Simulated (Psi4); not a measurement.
# GeSe (Germanium monoselenide): M06-2X/aug-cc-pVTZ, part 2 of 2

Psi4 1.11. Earlier steps stand in the parts before.

### 3 The distorted shape

Contents of job.json:

```json
{
  "schema_name": "qcschema_input",
  "schema_version": 1,
  "molecule": {
    "schema_name": "qcschema_molecule",
    "schema_version": 2,
    "symbols": ["Ge", "Se"],
    "geometry": [0.0, 0.0, -0.6050355, 0.0, 0.0, 4.03386419],
    "molecular_charge": 0,
    "molecular_multiplicity": 1,
    "fix_symmetry": "c1",
    "fix_com": true,
    "fix_orientation": true
  },
  "driver": "gradient",
  "model": {
    "method": "m06-2x",
    "basis": "aug-cc-pVTZ"
  },
  "keywords": {
    "puream": true,
    "e_convergence": 1e-09,
    "d_convergence": 1e-08,
    "scf_type": "pk",
    "dft_radial_points": 99,
    "dft_spherical_points": 590,
    "scf_properties": ["LOWDIN_CHARGES", "DIPOLE", "QUADRUPOLE"]
  }
}
```

The run is started by

```bash
$ psi4 --qcschema job.json -n 1 --memory 1600MB
```

stdout:

```text
Psi4 1.11 release

gradient() will perform analytic gradient computation.

   => Loading Basis Set <=

    Name: AUG-CC-PVTZ
    Role: ORBITAL
    Keyword: BASIS

         ---------------------------------------------------------
                                   SCF
                              RKS Reference
                        1 Threads,   1525 MiB Core
         ---------------------------------------------------------

  ==> Geometry <==

    Molecular point group: c1
    Full point group: C_inf_v

    Geometry (in Bohr), charge = 0, multiplicity = 1:

       Center              X                  Y                   Z               Mass
    ------------   -----------------  -----------------  -----------------  -----------------
         GE           0.000000000000     0.000000000000    -0.605035500000    73.921177761000
         SE           0.000000000000     0.000000000000     4.033864190000    79.916521800000

  Running in c1 symmetry.

  Rotational constants: A = ************  B =      0.04535  C =      0.04535 [cm^-1]
  Rotational constants: A = ************  B =   1359.53790  C =   1359.53790 [MHz]
  Nuclear repulsion =  234.538376060466192

  Charge       = 0
  Multiplicity = 1
  Electrons    = 66
  Nalpha       = 33
  Nbeta        = 33

  ==> Algorithm <==

  SCF Algorithm Type is PK.
  DIIS enabled.
  MOM disabled.
  Fractional occupation disabled.
  Guess Type is SAD.
  Energy threshold   = 1.00e-09
  Density threshold  = 1.00e-08
  Integral threshold = 1.00e-12

  ==> Primary Basis <==

  Basis Set: AUG-CC-PVTZ
    Blend: AUG-CC-PVTZ
    Number of shells: 38
    Number of basis functions: 118
    Number of Cartesian functions: 138
    Spherical Harmonics?: true
    Max angular momentum: 3

  ==> DFT Potential <==

   => LibXC <=

    Version 7.1.2

   => Composite Functional: M06-2X <=

    Deriv               =              1
    GGA                 =           TRUE
    Meta                =           TRUE

    Exchange Hybrid     =           TRUE
    MP2 Hybrid          =          FALSE

   => Exchange Functionals <=

    1.0000   XC_HYB_MGGA_X_M06_2X

   => Exact (HF) Exchange <=

    0.5400               HF

   => Correlation Functionals <=

    1.0000   XC_MGGA_C_M06_2X

   => LibXC Density Thresholds  <==

    XC_MGGA_C_M06_2X:  1.00E-12
    XC_HYB_MGGA_X_M06_2X:  1.00E-15

   => Molecular Quadrature <=

    Radial Scheme          =       TREUTLER
    Pruning Scheme         =           NONE
    Nuclear Scheme         =       TREUTLER

    Blocking Scheme        =         OCTREE
    BS radius alpha        =              1
    Pruning alpha          =              1
    Radial Points          =             99
    Spherical Points       =            590
    Total Points           =         113861
    Total Blocks           =           1012
    Max Points             =            256
    Max Functions          =            118
    Weights Tolerance      =       1.00E-15

  ==> Integral Setup <==

  Using in-core PK algorithm.
   Calculation information:
      Number of atoms:                   2
      Number of AO shells:              38
      Number of primitives:            246
      Number of atomic orbitals:       138
      Number of basis functions:       118

      Integral cutoff                 1.00e-12
      Number of threads:                 1

  Performing in-core PK
  Using 49301462 doubles for integral storage.
  We computed 274697 shell quartets total.
  Whereas there are 274911 unique shell quartets.

  ==> DiskJK: Disk-Based J/K Matrices <==

    J tasked:                  Yes
    K tasked:                  Yes
    wK tasked:                  No
    Memory [MiB]:             1029
    Schwarz Cutoff:          1E-12

  Cached 12.5% of DFT collocation blocks in 0.113 [GiB].

  Minimum eigenvalue in the overlap matrix is 3.8410487408E-04.
  Reciprocal condition number of the overlap matrix is 7.9664798079E-05.
    Using symmetric orthogonalization.

  ==> Pre-Iterations <==

  SCF Guess: Superposition of Atomic Densities via on-the-fly atomic UHF (no occupation information).

   -------------------------
    Irrep   Nso     Nmo
   -------------------------
     A        118     118
   -------------------------
    Total     118     118
   -------------------------

  ==> Iterations <==

                        Total Energy        Delta E     RMS |[F,P]|

   @RKS iter SAD: -4471.81832632881378   -4.47182e+03   0.00000e+00
   @RKS iter   1: -4477.40349466494717   -5.58517e+00   2.02201e-02 ADIIS/DIIS
   @RKS iter   2: -4477.74744018709407   -3.43946e-01   1.84869e-02 ADIIS/DIIS
   @RKS iter   3: -4478.62189716206194   -8.74457e-01   1.92665e-03 ADIIS/DIIS
   @RKS iter   4: -4478.57969856823092    4.21986e-02   2.98493e-03 ADIIS/DIIS
   @RKS iter   5: -4478.67365248764418   -9.39539e-02   3.00627e-04 ADIIS/DIIS
   @RKS iter   6: -4478.67491694735872   -1.26446e-03   3.60045e-05 DIIS
   @RKS iter   7: -4478.67493812457997   -2.11772e-05   2.05549e-05 DIIS
   @RKS iter   8: -4478.67494324730797   -5.12273e-06   9.93262e-06 DIIS
   @RKS iter   9: -4478.67494466795142   -1.42064e-06   2.27726e-06 DIIS
   @RKS iter  10: -4478.67494478431126   -1.16360e-07   2.37725e-07 DIIS
   @RKS iter  11: -4478.67494478595017   -1.63891e-09   3.73457e-08 DIIS
   @RKS iter  12: -4478.67494478598746   -3.72893e-11   5.15028e-09 DIIS
  Energy and wave function converged.

  ==> Post-Iterations <==

   Electrons on quadrature grid:
      Ntotal   =   65.9999996093 ; deviation = -3.907e-07

    Orbital Energies [Eh]
    ---------------------

    Doubly Occupied:

       1A   -456.311595     2A   -401.090552     3A    -58.879591
       4A    -52.935968     5A    -52.935533     6A    -52.935533
       7A    -50.601981     8A    -45.126322     9A    -45.126322
      10A    -45.124257    11A     -8.111030    12A     -6.567229
      13A     -6.045439    14A     -6.043854    15A     -6.043854
      16A     -4.729652    17A     -4.729652    18A     -4.721060
      19A     -2.315483    20A     -2.314673    21A     -2.314673
      22A     -2.313060    23A     -2.313058    24A     -1.468759
      25A     -1.468757    26A     -1.460229    27A     -1.460229
      28A     -1.458358    29A     -0.714734    30A     -0.519439
      31A     -0.314928    32A     -0.286545    33A     -0.286545

    Virtual:

      34A     -0.086741    35A     -0.086741    36A     -0.008128
      37A      0.009228    38A      0.024491    39A      0.024491
      40A      0.041785    41A      0.054136    42A      0.069793
      43A      0.069793    44A      0.086909    45A      0.086909
      46A      0.124440    47A      0.124440    48A      0.128841
      49A      0.154804    50A      0.201235    51A      0.201235
      52A      0.227657    53A      0.247522    54A      0.247522
      55A      0.276213    56A      0.276213    57A      0.280647
      58A      0.342427    59A      0.342428    60A      0.373953
      61A      0.373953    62A      0.376689    63A      0.402091
      64A      0.402091    65A      0.425683    66A      0.425683
      67A      0.427091    68A      0.450356    69A      0.450356
      70A      0.457643    71A      0.520620    72A      0.520620
      73A      0.579563    74A      0.579565    75A      0.594723
      76A      0.646887    77A      0.646887    78A      0.687971
      79A      0.687971    80A      0.692169    81A      0.755650
      82A      0.755652    83A      0.850512    84A      0.906829
      85A      0.906829    86A      1.048758    87A      1.221647
      88A      1.221647    89A      1.230649    90A      1.230657
      91A      1.240757    92A      1.240760    93A      1.264723
      94A      1.292068    95A      1.292068    96A      1.315481
      97A      1.315481    98A      1.363663    99A      1.560477
     100A      1.560477   101A      1.700755   102A      1.700755
     103A      1.729104   104A      1.729104   105A      1.743370
     106A      1.743382   107A      1.756969   108A      1.791675
     109A      1.791694   110A      1.836786   111A      1.842149
     112A      1.842149   113A      1.917299   114A      1.917299
     115A      1.972717   116A      2.066656   117A      2.879143
     118A      3.558085

    Final Occupation by Irrep:
              A
    DOCC [    33 ]
    NA   [    33 ]
    NB   [    33 ]

  @RKS Final Energy: -4478.67494478598746

   => Energetics <=

    Nuclear Repulsion Energy =            234.5383760604661916
    One-Electron Energy =               -6706.7608841243481947
    Two-Electron Energy =                2071.8336795047689520
    DFT Exchange-Correlation Energy =     -78.2861162268742703
    Empirical Dispersion Energy =           0.0000000000000000
    VV10 Nonlocal Energy =                  0.0000000000000000
    Total Energy =                      -4478.6749447859874635

Computation Completed

Properties will be evaluated at   0.000000,   0.000000,   0.000000 [a0]

Properties computed using the SCF density matrix

 Multipole Moments:

 ------------------------------------------------------------------------------------
     Multipole            Electronic (a.u.)      Nuclear  (a.u.)        Total (a.u.)
 ------------------------------------------------------------------------------------

 L = 1.  Multiply by 2.5417464519 to convert [e a0] to [Debye]
 Dipole X            :          0.0000000            0.0000000            0.0000000
 Dipole Y            :          0.0000000            0.0000000            0.0000000
 Dipole Z            :       -119.2279259          117.7902465           -1.4376795
 Magnitude           :                                                    1.4376795

 L = 2.  Multiply by 1.3450342976 to convert [e a0^2] to [Debye ang]
 Quadrupole XX       :        -27.0138248            0.0000000          -27.0138248
 Quadrupole XY       :         -0.0000000            0.0000000           -0.0000000
 Quadrupole XZ       :         -0.0000000            0.0000000           -0.0000000
 Quadrupole YY       :        -27.0138248            0.0000000          -27.0138248
 Quadrupole YZ       :         -0.0000000            0.0000000           -0.0000000
 Quadrupole ZZ       :       -595.7052866          564.9642249          -30.7410617
 Traceless XX        :        189.5638206         -188.3214083            1.2424123
 Traceless YY        :        189.5638206         -188.3214083            1.2424123
 Traceless ZZ        :       -379.1276412          376.6428166           -2.4848246

 ------------------------------------------------------------------------------------
  Lowdin Charges: (a.u.)
   Center  Symbol    Alpha    Beta     Spin     Total
       1    GE    15.94669 15.94669  0.00000  0.10661
       2    SE    17.05331 17.05331  0.00000 -0.10661

  Total alpha = 33.00000, Total beta = 33.00000, Total charge =  0.00000

	total time  =         84 seconds =       1.40 minutes

         ------------------------------------------------------------
                                   SCF GRAD
         ------------------------------------------------------------

  ==> Geometry <==

    Molecular point group: c1
    Full point group: C_inf_v

    Geometry (in Bohr), charge = 0, multiplicity = 1:

       Center              X                  Y                   Z               Mass
    ------------   -----------------  -----------------  -----------------  -----------------
         GE           0.000000000000     0.000000000000    -0.605035500000    73.921177761000
         SE           0.000000000000     0.000000000000     4.033864190000    79.916521800000

  Nuclear repulsion =  234.538376060466192

  ==> Basis Set <==

  Basis Set: AUG-CC-PVTZ
    Blend: AUG-CC-PVTZ
    Number of shells: 38
    Number of basis functions: 118
    Number of Cartesian functions: 138
    Spherical Harmonics?: true
    Max angular momentum: 3

  ==> DirectJKGrad: Integral-Direct SCF Gradients <==

    Gradient:                    1
    J tasked:                  Yes
    K tasked:                  Yes
    wK tasked:                  No
    Integrals threads:           1
    Schwarz Cutoff:          1E-12

  ==> DFT Potential <==

   => LibXC <=

    Version 7.1.2

   => Composite Functional: M06-2X <=

    Deriv               =              1
    GGA                 =           TRUE
    Meta                =           TRUE

    Exchange Hybrid     =           TRUE
    MP2 Hybrid          =          FALSE

   => Exchange Functionals <=

    1.0000   XC_HYB_MGGA_X_M06_2X

   => Exact (HF) Exchange <=

    0.5400               HF

   => Correlation Functionals <=

    1.0000   XC_MGGA_C_M06_2X

   => LibXC Density Thresholds  <==

    XC_MGGA_C_M06_2X:  1.00E-12
    XC_HYB_MGGA_X_M06_2X:  1.00E-15

   => Molecular Quadrature <=

    Radial Scheme          =       TREUTLER
    Pruning Scheme         =           NONE
    Nuclear Scheme         =       TREUTLER

    Blocking Scheme        =         OCTREE
    BS radius alpha        =              1
    Pruning alpha          =              1
    Radial Points          =             99
    Spherical Points       =            590
    Total Points           =         113861
    Total Blocks           =           1012
    Max Points             =            256
    Max Functions          =            118
    Weights Tolerance      =       1.00E-15

  -Total Gradient:
     Atom            X                  Y                   Z
    ------   -----------------  -----------------  -----------------
       1        0.000000000000     0.000000000001    -0.082825858004
       2        0.000000000001     0.000000000000     0.082761169759

	total time  =        270 seconds =       4.50 minutes

    Psi4 run time: 0:05:54.51
```

The result, in JSON:

```text
{
 "driver": "gradient",
 "model": {
  "method": "m06-2x",
  "basis": "aug-cc-pVTZ"
 },
 "success": true,
 "return_result": [2.5413074009070067e-13, 7.814300635740056e-13, -0.08282585800368082, 1.3933881142701735e-12, 6.209998691016994e-14, 0.08276116975913905],
 "properties": {
  "calcinfo_nbasis": 118,
  "calcinfo_nmo": 118,
  "calcinfo_nalpha": 33,
  "calcinfo_nbeta": 33,
  "calcinfo_natom": 2,
  "nuclear_repulsion_energy": 234.5383760604662,
  "return_energy": -4478.6749447859875,
  "return_gradient": [2.5413074009070067e-13, 7.814300635740056e-13, -0.08282585800368082, 1.3933881142701735e-12, 6.209998691016994e-14, 0.08276116975913905],
  "scf_one_electron_energy": -6706.760884124348,
  "scf_two_electron_energy": 2071.833679504769,
  "scf_xc_energy": -78.28611622687427,
  "scf_dipole_moment": [2.5550289943529673e-12, 6.4759527967832995e-12, -1.4376794689617896],
  "scf_total_energy": -4478.6749447859875,
  "scf_total_gradient": [2.5413074009070067e-13, 7.814300635740056e-13, -0.08282585800368082, 1.3933881142701735e-12, 6.209998691016994e-14, 0.08276116975913905],
  "scf_iterations": 12
 }
}
```

Wall time 5.9 min (1 thread of AMD EPYC 7R43 (Zen 3), shared host); peak memory 1.5 GiB.

### 4 Summary of results

This closing draws on all 2 parts.

Level: M06-2X/aug-cc-pVTZ.

| quantity | value |
| --- | --- |
| first shape: total energy | -4478.70457 Eh |
| first shape: dipole moment | 2.13 D |
| first shape: HOMO energy | -8.57 eV |
| first shape: LUMO energy | -1.68 eV |
| first shape: HOMO–LUMO gap | 6.88 eV |
| first shape: largest force on an atom | 0.268 eV/Å |
| distorted shape: total energy | -4478.67494 Eh |
| distorted shape: dipole moment | 3.65 D |
| distorted shape: HOMO energy | -7.80 eV |
| distorted shape: LUMO energy | -2.36 eV |
| distorted shape: HOMO–LUMO gap | 5.44 eV |
| distorted shape: largest force on an atom | 4.259 eV/Å |
| energy change with the Ge1–Se2 bond stretched from 2.135 to 2.455 Å | 0.806 eV |

What this shows: With the Ge1–Se2 bond stretched from 2.135 to 2.455 Å the energy rises by 0.81 eV (18.6 kcal/mol). The first shape isn't relaxed at this level, so the change isn't measured from a minimum. The largest force (first shape) is 0.27 eV/Å: the shape isn't a stationary point for this species at this level.
